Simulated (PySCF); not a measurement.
# C₃H₉O₃Sn−: NMR shieldings

Wanted: NMR shieldings for C₃H₉O₃Sn− (`C[O][Sn-]([O]C)[O]C`).

Computed with PySCF 2.14.0 and routines of our own; the level stands in each step. Atoms count from 0.

## Step 1: The starting structure

16 atoms, charge -1, multiplicity 1; geometry from: GFN2-xTB.

## Step 2: Optimising the geometry at PBE0-D3(BJ)/def2-SVP

What the job is given:

```
{"job": {"xc": "PBE0", "basis": "def2-SVP", "d3": "d3bj", "grid": 1, "maxiter": 30, "shake": 0.03, "kind": "geom"}, "charge": -1, "multiplicity": 1}
Sn     0.006520    -0.060620    -0.030220
O      2.155380    -0.060670    -0.046980
C      3.481320    -0.109250    -0.041140
H      4.073160     0.715920     0.586350
H      3.965150    -0.028650    -1.058970
H      3.895070    -1.042610     0.397760
O     -1.072100     1.985920    -0.031690
C     -1.658460     3.238060    -0.020160
H     -2.584840     3.250500     0.727750
H     -2.072020     3.516500    -0.974840
H     -1.040700     4.002620     0.369100
O     -1.165970    -1.909540     0.011490
C     -1.907450    -3.092710     0.003250
H     -1.258720    -3.888280     0.548150
H     -2.070540    -3.528930    -0.979690
H     -2.780160    -3.022170     0.606260
```

On the command line:

```bash
$ OMP_NUM_THREADS=1 python heavy_run.py task.json out
```

One launch serves the whole session: the jobs run in the order shown.

The log of the run:

```text
step   0  E = -559.04643844  max force = 0.080505
step   1  E = -559.06647034  max force = 0.014751
step   2  E = -559.06797349  max force = 0.005844
step   3  E = -559.06808628  max force = 0.001525
step   4  E = -559.06814027  max force = 0.001330
step   5  E = -559.06960954  max force = 0.036072
step   6  E = -559.07644805  max force = 0.014575
step   7  E = -559.08619207  max force = 0.016793
step   8  E = -559.09408829  max force = 0.036650
step   9  E = -559.10538972  max force = 0.044694
step  10  E = -559.11555655  max force = 0.028745
step  11  E = -559.12727894  max force = 0.017955
step  12  E = -559.13554720  max force = 0.012152
step  13  E = -559.13705410  max force = 0.011253
step  14  E = -559.13654533  max force = 0.023427
step  15  E = -559.13918893  max force = 0.016366
step  16  E = -559.13847304  max force = 0.004474
step  17  E = -559.14006228  max force = 0.004726
step  18  E = -559.13979681  max force = 0.015932
step  19  E = -559.14076867  max force = 0.003330
step  20  E = -559.14117915  max force = 0.002856
step  21  E = -559.14184047  max force = 0.004838
step  22  E = -559.14322535  max force = 0.006846
step  23  E = -559.14445047  max force = 0.008430
step  24  E = -559.14586800  max force = 0.008550
step  25  E = -559.14690285  max force = 0.005596
step  26  E = -559.14725982  max force = 0.002315
step  27  E = -559.14740719  max force = 0.001977
step  28  E = -559.14754616  max force = 0.001555
step  29  E = -559.14774360  max force = 0.002257
step  30  E = -559.14781357  max force = 0.001691
optimisation not converged
```

It took 12 min on 1 thread of Arm Neoverse N1, shared host; peak memory 0.61 GiB.

The steps of the relaxation: (the energy doesn't fall at every step)

```csv
step,energy from step 0 (eV),largest force component (eV/Å)
0,0.0000,4.1397
1,-0.5451,0.7585
2,-0.5860,0.3005
3,-0.5891,0.0784
4,-0.5905,0.0684
5,-0.6305,1.8549
6,-0.8166,0.7495
7,-1.0818,0.8635
8,-1.2966,1.8846
9,-1.6041,2.2983
10,-1.8808,1.4781
11,-2.1998,0.9233
12,-2.4248,0.6249
13,-2.4658,0.5787
14,-2.4519,1.2047
15,-2.5239,0.8416
16,-2.5044,0.2301
17,-2.5476,0.2430
18,-2.5404,0.8193
19,-2.5669,0.1712
20,-2.5780,0.1469
21,-2.5960,0.2488
22,-2.6337,0.3520
23,-2.6670,0.4335
24,-2.7056,0.4397
25,-2.7338,0.2878
26,-2.7435,0.1190
27,-2.7475,0.1017
28,-2.7513,0.0800
29,-2.7567,0.1161
30,-2.7586,0.0870
```

Close pairs (by a distance rule), those that changed most:

```csv
bond,before (Å),after (Å),change (Å)
Sn0–O6,2.313,2.087,-0.226
Sn0–O11,2.190,2.087,-0.103
C2–H3,1.194,1.117,-0.077
C7–H8,1.191,1.119,-0.072
Sn0–O1,2.149,2.088,-0.061
C7–H10,1.057,1.110,+0.053
O1–C2,1.327,1.376,+0.049
C12–H15,1.063,1.111,+0.048
```

The final coordinates are the input of the step that follows.

The optimisation stopped before it met its thresholds, so this geometry is not quite a stationary point, and what follows inherits that.

```csv
at the end point,value
point group (found at 0.08 Å tolerance),C1
"rotational constants (GHz, main isotopes)","1.428, 1.391, 1.372"
```

## Step 3: NMR shieldings: PBE0/pcSseg-1 Sn:us-x2c-TZVPall-2c, spin–orbit

What the job is given:

```
{"job": {"kind": "hnmr", "xc": "PBE0", "basis": {"default": "pcSseg-1", "Sn": "us-x2c-TZVPall-2c"}, "rel": "so"}, "charge": -1, "multiplicity": 1}
Sn    -0.069238     0.011916    -2.099781
O      1.669763     0.488789    -1.047801
C      2.034699    -0.175846     0.100024
H      1.614132     0.283900     1.026509
H      3.142824    -0.177899     0.238162
H      1.700857    -1.236181     0.115999
O     -1.326370     1.204276    -0.935815
C     -0.890931     1.871731     0.185209
H     -1.072714     1.303931     1.131901
H     -1.414815     2.849106     0.308059
H      0.196156     2.097548     0.171736
O     -0.423229    -1.719260    -0.989701
C     -1.135113    -1.706463     0.188101
H     -0.480536    -1.649657     1.093514
H     -1.745335    -2.632595     0.311373
H     -1.834510    -0.847207     0.268929
```

Method: PBE0/pcSseg-1 Sn:us-x2c-TZVPall-2c GIAO NMR shielding, X2C with spin-orbit coupling, screened-nuclear two-electron part, Gaussian nuclei, gas phase.

The log of the run:

```text
spin-free SCF
coarse grid: 61360 points
cycle   1  E = -6521.1428314658  dE =  2.680e-01  |g| = 1.315e+00  |ddm| = 1.688e+02
cycle   2  E = -6520.1951915234  dE =  9.476e-01  |g| = 2.521e+00  |ddm| = 4.257e+00
cycle   3  E = -6521.4813921444  dE = -1.286e+00  |g| = 1.101e-01  |ddm| = 3.186e+00
cycle   4  E = -6521.4833026508  dE = -1.911e-03  |g| = 5.901e-02  |ddm| = 1.698e-01
cycle   5  E = -6521.4837472259  dE = -4.446e-04  |g| = 1.306e-02  |ddm| = 6.569e-02
cycle   6  E = -6521.4837644255  dE = -1.720e-05  |g| = 5.034e-03  |ddm| = 1.207e-02
cycle   7  E = -6521.4837683275  dE = -3.902e-06  |g| = 2.203e-03  |ddm| = 5.670e-03
final grid: 129640 points
cycle   8  E = -6521.4823262110  dE =  1.404e-06  |g| = 4.347e-03  |ddm| = 5.326e-03
cycle   9  E = -6521.4823172840  dE =  8.927e-06  |g| = 8.148e-03  |ddm| = 9.571e-03
cycle  10  E = -6521.4823294047  dE = -1.212e-05  |g| = 2.009e-04  |ddm| = 6.434e-03
cycle  11  E = -6521.4823294091  dE = -4.395e-09  |g| = 1.166e-04  |ddm| = 2.167e-04
cycle  12  E = -6521.4823294106  dE = -1.544e-09  |g| = 3.190e-05  |ddm| = 9.202e-05
converged SCF energy = -6521.4823294106
two-component SCF
cycle   1  E = -6520.8344260474  dE = -6.521e+03  |FDS-SDF| = 4.462e+01
cycle   2  E = -6522.3091816880  dE = -1.475e+00  |FDS-SDF| = 3.221e-01
cycle   3  E = -6522.3096182061  dE = -4.365e-04  |FDS-SDF| = 8.650e-03
cycle   4  E = -6522.3096257936  dE = -7.588e-06  |FDS-SDF| = 3.954e-03
cycle   5  E = -6522.3096268840  dE = -1.090e-06  |FDS-SDF| = 1.369e-03
cycle   6  E = -6522.3096272151  dE = -3.312e-07  |FDS-SDF| = 5.993e-04
cycle   7  E = -6522.3096273103  dE = -9.520e-08  |FDS-SDF| = 2.013e-04
cycle   8  E = -6522.3096273242  dE = -1.384e-08  |FDS-SDF| = 3.804e-05
converged, E = -6522.3096273242

Field gradients (au) and densities at the nuclei (bohr^-3)
atom        Vxx        Vyy        Vzz        centre      nuclear mean
  0 Sn     1.6497     1.7054    -3.3551     174478.495     173267.937
  1 O     -0.5826    -1.2021     1.7847        282.314        282.314
  2 C     -0.0740    -0.1487     0.2226        114.368        114.368
  3 H     -0.1249    -0.1414     0.2663          0.390          0.390
  4 H     -0.1282    -0.1425     0.2706          0.391          0.391
  5 H     -0.1255    -0.1389     0.2643          0.384          0.384
  6 O     -0.5788    -1.2096     1.7884        282.313        282.313
  7 C     -0.0741    -0.1466     0.2207        114.366        114.366
  8 H     -0.1234    -0.1398     0.2631          0.389          0.389
  9 H     -0.1289    -0.1430     0.2719          0.392          0.392
 10 H     -0.1262    -0.1403     0.2665          0.385          0.385
 11 O     -0.5760    -1.2121     1.7882        282.313        282.313
 12 C     -0.0721    -0.1511     0.2233        114.367        114.367
 13 H     -0.1235    -0.1398     0.2634          0.389          0.389
 14 H     -0.1287    -0.1431     0.2718          0.391          0.391
 15 H     -0.1261    -0.1388     0.2648          0.384          0.384
without picture change
  0 Sn                          -3.6650                    356139.843

Core orbital energies (eV)
atom   shell        mean    spread
  0 Sn 1s       -29048.564   0.000
  0 Sn 2s        -4403.844   0.000
  0 Sn 3s         -855.471   0.000
  0 Sn 4s         -134.900   0.000
  0 Sn 2p1/2     -4109.986   0.000
  0 Sn 2p3/2     -3879.810   0.013
  0 Sn 3p1/2      -735.908   0.000
  0 Sn 3p3/2      -693.423   0.040
  0 Sn 4p1/2       -94.639   0.000
  0 Sn 4p3/2       -86.974   0.084
  0 Sn 3d3/2      -482.617   0.040
  0 Sn 3d5/2      -474.011   0.052
  0 Sn 4d3/2       -23.590   0.111
  0 Sn 4d5/2       -22.534   0.177

Shielding tensors (ppm)
atom      isotropic    diamagn.    paramagn.     s11        s22        s33       span
  0 Sn     3613.02     4734.94    -1121.92    3298.46    3301.79    4238.82     940.36
  1 O       270.35      398.94     -128.59     164.58     291.37     355.10     190.52
  2 C       133.08      244.03     -110.95      98.50     118.13     182.61      84.11
  3 H        27.81       32.03       -4.22      23.58      25.69      34.15      10.58
  4 H        27.72       28.75       -1.03      22.37      25.03      35.74      13.37
  5 H        26.65       30.83       -4.18      21.41      25.91      32.62      11.21
  6 O       272.85      398.88     -126.02     170.03     293.66     354.87     184.83
  7 C       133.18      243.44     -110.26      98.29     117.78     183.46      85.17
  8 H        27.73       31.59       -3.86      23.49      25.48      34.21      10.72
  9 H        27.72       28.58       -0.86      22.34      25.02      35.81      13.46
 10 H        26.74       30.75       -4.01      21.48      25.90      32.84      11.36
 11 O       272.38      398.98     -126.60     168.77     295.57     352.82     184.05
 12 C       133.48      243.89     -110.41      98.57     118.51     183.37      84.81
 13 H        27.78       31.73       -3.95      23.52      25.61      34.21      10.69
 14 H        27.76       28.73       -0.96      22.41      25.06      35.82      13.41
 15 H        26.67       30.90       -4.23      21.29      26.14      32.57      11.28
```

Run time: 8.4 min. Hardware: 1 thread of Arm Neoverse N1, shared host; peak memory 1.7 GiB.

Key values:

```csv
quantity,value
energy from spin-orbit coupling,-0.8273 Eh
```

## Step 4: NMR shieldings: PBE0/pcSseg-1 Sn:us-x2c-TZVPall-2c, spin-free

Settings changed since step 3:

```diff
@@ -1,2 +1,2 @@
-{"job": {"kind": "hnmr", "xc": "PBE0", "basis": {"default": "pcSseg-1", "Sn": "us-x2c-TZVPall-2c"}, "rel": "so"}, "charge": -1, "multiplicity": 1}
+{"job": {"kind": "hnmr", "xc": "PBE0", "basis": {"default": "pcSseg-1", "Sn": "us-x2c-TZVPall-2c"}, "rel": "sf"}, "charge": -1, "multiplicity": 1}
 Sn    -0.069238     0.011916    -2.099781
```

With the program's defaults for keys left out, this is: PBE0/pcSseg-1 Sn:us-x2c-TZVPall-2c GIAO NMR shielding, spin-free X2C, Gaussian nuclei, gas phase.

The log of the run:

```text
spin-free SCF
coarse grid: 61360 points
cycle   1  E = -6521.1428314658  dE =  2.680e-01  |g| = 1.315e+00  |ddm| = 1.688e+02
cycle   2  E = -6520.1951915234  dE =  9.476e-01  |g| = 2.521e+00  |ddm| = 4.257e+00
cycle   3  E = -6521.4813921444  dE = -1.286e+00  |g| = 1.101e-01  |ddm| = 3.186e+00
cycle   4  E = -6521.4833026508  dE = -1.911e-03  |g| = 5.901e-02  |ddm| = 1.698e-01
cycle   5  E = -6521.4837472259  dE = -4.446e-04  |g| = 1.306e-02  |ddm| = 6.569e-02
cycle   6  E = -6521.4837644255  dE = -1.720e-05  |g| = 5.034e-03  |ddm| = 1.207e-02
cycle   7  E = -6521.4837683275  dE = -3.902e-06  |g| = 2.203e-03  |ddm| = 5.670e-03
final grid: 129640 points
cycle   8  E = -6521.4823262110  dE =  1.404e-06  |g| = 4.347e-03  |ddm| = 5.326e-03
cycle   9  E = -6521.4823172840  dE =  8.927e-06  |g| = 8.148e-03  |ddm| = 9.571e-03
cycle  10  E = -6521.4823294047  dE = -1.212e-05  |g| = 2.009e-04  |ddm| = 6.434e-03
cycle  11  E = -6521.4823294091  dE = -4.395e-09  |g| = 1.166e-04  |ddm| = 2.167e-04
cycle  12  E = -6521.4823294106  dE = -1.544e-09  |g| = 3.190e-05  |ddm| = 9.202e-05
converged SCF energy = -6521.4823294106
check of the scalar solution
cycle   1  E = -6521.4823294107  dE = -6.521e+03  |FDS-SDF| = 4.059e+00
cycle   2  E = -6521.4831819318  dE = -8.525e-04  |FDS-SDF| = 2.351e-03
cycle   3  E = -6521.4831819321  dE = -3.101e-10  |FDS-SDF| = 1.026e-04
cycle   4  E = -6521.4831819311  dE =  9.650e-10  |FDS-SDF| = 1.105e-04
cycle   5  E = -6521.4831819329  dE = -1.831e-09  |FDS-SDF| = 2.229e-05
converged, E = -6521.4831819329

Field gradients (au) and densities at the nuclei (bohr^-3)
atom        Vxx        Vyy        Vzz        centre      nuclear mean
  0 Sn     1.6429     1.6988    -3.3417     174378.032     173167.474
  1 O     -0.5842    -1.2007     1.7848        282.314        282.313
  2 C     -0.0740    -0.1486     0.2226        114.368        114.367
  3 H     -0.1249    -0.1414     0.2663          0.390          0.390
  4 H     -0.1282    -0.1425     0.2706          0.391          0.391
  5 H     -0.1255    -0.1389     0.2643          0.384          0.384
  6 O     -0.5803    -1.2082     1.7886        282.313        282.312
  7 C     -0.0741    -0.1466     0.2207        114.366        114.366
  8 H     -0.1234    -0.1398     0.2631          0.389          0.389
  9 H     -0.1289    -0.1430     0.2719          0.392          0.392
 10 H     -0.1262    -0.1403     0.2665          0.385          0.385
 11 O     -0.5776    -1.2107     1.7883        282.313        282.312
 12 C     -0.0721    -0.1511     0.2232        114.367        114.367
 13 H     -0.1235    -0.1398     0.2634          0.389          0.389
 14 H     -0.1287    -0.1431     0.2718          0.391          0.391
 15 H     -0.1261    -0.1388     0.2648          0.384          0.384
without picture change
  0 Sn                          -3.6529                    356152.274

Core orbital energies (eV)
atom   shell        mean    spread
  0 Sn 1s       -29050.088   0.000
  0 Sn 2s        -4404.146   0.000
  0 Sn 3s         -855.543   0.000
  0 Sn 4s         -134.916   0.000
  0 Sn 2p        -3953.796   0.019
  0 Sn 3p         -707.110   0.060
  0 Sn 4p          -89.441   0.124
  0 Sn 3d         -477.481   0.058
  0 Sn 4d          -22.961   0.241

Shielding tensors (ppm)
atom      isotropic    diamagn.    paramagn.     s11        s22        s33       span
  0 Sn     2986.12     5133.32    -2147.19    2782.86    2785.12    3390.40     607.54
  1 O       272.84      398.92     -126.08     169.80     293.45     355.27     185.47
  2 C       132.34      243.72     -111.38      97.58     117.80     181.64      84.05
  3 H        27.83       32.02       -4.20      23.64      25.68      34.15      10.51
  4 H        27.93       28.74       -0.81      22.50      25.46      35.81      13.31
  5 H        26.76       30.85       -4.09      21.56      26.04      32.68      11.12
  6 O       275.50      398.86     -123.36     174.98     296.52     354.99     180.00
  7 C       132.40      243.12     -110.72      97.31     117.45     182.45      85.14
  8 H        27.75       31.58       -3.83      23.57      25.48      34.22      10.65
  9 H        27.89       28.58       -0.69      22.44      25.37      35.86      13.43
 10 H        26.85       30.77       -3.92      21.61      26.02      32.91      11.29
 11 O       274.86      398.96     -124.10     173.53     298.14     352.91     179.38
 12 C       132.72      243.58     -110.86      97.59     118.21     182.35      84.76
 13 H        27.81       31.73       -3.92      23.61      25.60      34.22      10.61
 14 H        27.93       28.72       -0.79      22.50      25.41      35.88      13.38
 15 H        26.78       30.92       -4.13      21.44      26.26      32.65      11.21
```

Run time: 2.9 min. Hardware: 1 thread of Arm Neoverse N1, shared host; peak memory 1.3 GiB.

## Step 5: Shieldings side by side

```csv
run,Sn0,O6,O1,O11,C7,C12,C2,time
"step 3, PBE0/pcSseg-1 Sn:us-x2c-TZVPall-2c, spin–orbit",3613.0,272.9,270.3,272.4,133.2,133.5,133.1,8.4 min
"step 4, PBE0/pcSseg-1 Sn:us-x2c-TZVPall-2c, spin-free",2986.1,275.5,272.8,274.9,132.4,132.7,132.3,2.9 min
```

## Step 6: Results

| quantity | value |
| --- | --- |
| point group | C1 |
| rotational constants (main isotopes) | 1.43, 1.39, 1.37 GHz |
| energy from spin-orbit coupling (step 3, PBE0/pcSseg-1 Sn:us-x2c-TZVPall-2c, spin–orbit) | -0.8273 Eh |
| shieldings (step 3, PBE0/pcSseg-1 Sn:us-x2c-TZVPall-2c, spin–orbit) | Sn0 3613.0, O1 270.3, C2 133.1, O6 272.9, C7 133.2, O11 272.4, C12 133.5 ppm |
| shieldings (step 4, PBE0/pcSseg-1 Sn:us-x2c-TZVPall-2c, spin-free) | Sn0 2986.1, O1 272.8, C2 132.3, O6 275.5, C7 132.4, O11 274.9, C12 132.7 ppm |

What this shows: The start was shaken at random, so part of the energy gained undoes that. Over 30 steps the energy fell by 2.759 eV; of the close pairs, Sn0–O6 changed most, 2.313 to 2.087 Å. A contracted two-component basis is stiff near heavy nuclei, so the absolute shieldings of the heavy atoms from it are rough. In step 3, Sn0 has the widest tensor, 940 ppm. Sn0 moves most between the runs, by 627 ppm; the labels say what changes from run to run.
